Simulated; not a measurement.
**CH7BSi2: geometry optimisation**

Program: an electronic-structure code. Level of theory: RKS PBE0-D4/def2-SVP. These are calculated values, not measurements.

## (1) Where the work starts

11 atoms, charge 0, spin multiplicity 1.

Atoms are counted from 1 here; the program's logs count them from 0.

Bond lengths: Si1–Si2 2.338 Å, Si1–H5 1.506 Å, Si1–H6 1.506 Å, Si1–H7 1.506 Å, Si2–B3 1.931 Å, Si2–C4 2.106 Å, Si2–H8 1.511 Å, B3–C4 1.496 Å, B3–H9 1.209 Å, C4–H10 1.107 Å, C4–H11 1.107 Å. Angles: Si2–Si1–H5 108.4°, Si2–Si1–H6 109.9°, Si2–Si1–H7 112.0°, H5–Si1–H6 109.1°, H5–Si1–H7 109.0°, H6–Si1–H7 108.4°, Si1–Si2–B3 129.2°, Si1–Si2–C4 102.7°, Si1–Si2–H8 112.1°, B3–Si2–C4 43.2°, B3–Si2–H8 118.1°, C4–Si2–H8 122.1°, Si2–B3–C4 74.6°, Si2–B3–H9 135.7°, C4–B3–H9 133.4°, Si2–C4–B3 62.2°, Si2–C4–H10 89.6°, Si2–C4–H11 136.2° and more.

Coordinates:

```csv
atom,x (Å),y (Å),z (Å)
Si1,-1.2739,1.4718,-0.1007
Si2,0.3399,0.0906,0.8751
B3,1.8542,-0.7859,0.0571
C4,0.6497,-1.3758,-0.6047
H5,-0.9892,1.5653,-1.5765
H6,-1.2035,2.8490,0.5039
H7,-2.6684,0.9368,0.0956
H8,-0.0073,-0.2693,2.3007
H9,2.8992,-1.2516,0.4481
H10,-0.0243,-0.8200,-1.2842
H11,0.4890,-2.4679,-0.6939
```

## (2) Relaxation

File input.yaml:

```yaml
crystal:
  periodic: [false, false, false]
  atoms:
    - { symbol: Si, position_ang: [-1.273931, 1.471837, -0.100673] }
    - { symbol: Si, position_ang: [0.339935, 0.090579, 0.875146] }
    - { symbol: B, position_ang: [1.854168, -0.785908, 0.057138] }
    - { symbol: C, position_ang: [0.649744, -1.375812, -0.604743] }
    - { symbol: H, position_ang: [-0.989196, 1.56525, -1.576451] }
    - { symbol: H, position_ang: [-1.203515, 2.84903, 0.503908] }
    - { symbol: H, position_ang: [-2.668417, 0.936846, 0.095648] }
    - { symbol: H, position_ang: [-0.007282, -0.269314, 2.300651] }
    - { symbol: H, position_ang: [2.899233, -1.25163, 0.448064] }
    - { symbol: H, position_ang: [-0.024256, -0.820013, -1.284218] }
    - { symbol: H, position_ang: [0.489018, -2.467864, -0.693869] }
basis:
  gaussian: { orbitals: def2-SVP }
hamiltonian:
  xc: pbe0
  dispersion: d4
output:
  forces: true
relax:
  f_tol: 0.003
  max_steps: 120
```

On the command line:

```bash
$ dft run input.yaml --threads 1 --pin off --max-ram 2560MiB --backend cpu --events-out ev --progress --plain --runs-dir out
```

What time and memory should one allow on 1 thread of AMD EPYC 7R43 (Zen 3), shared host?

About 65 s, with a peak of 0.21 GiB.
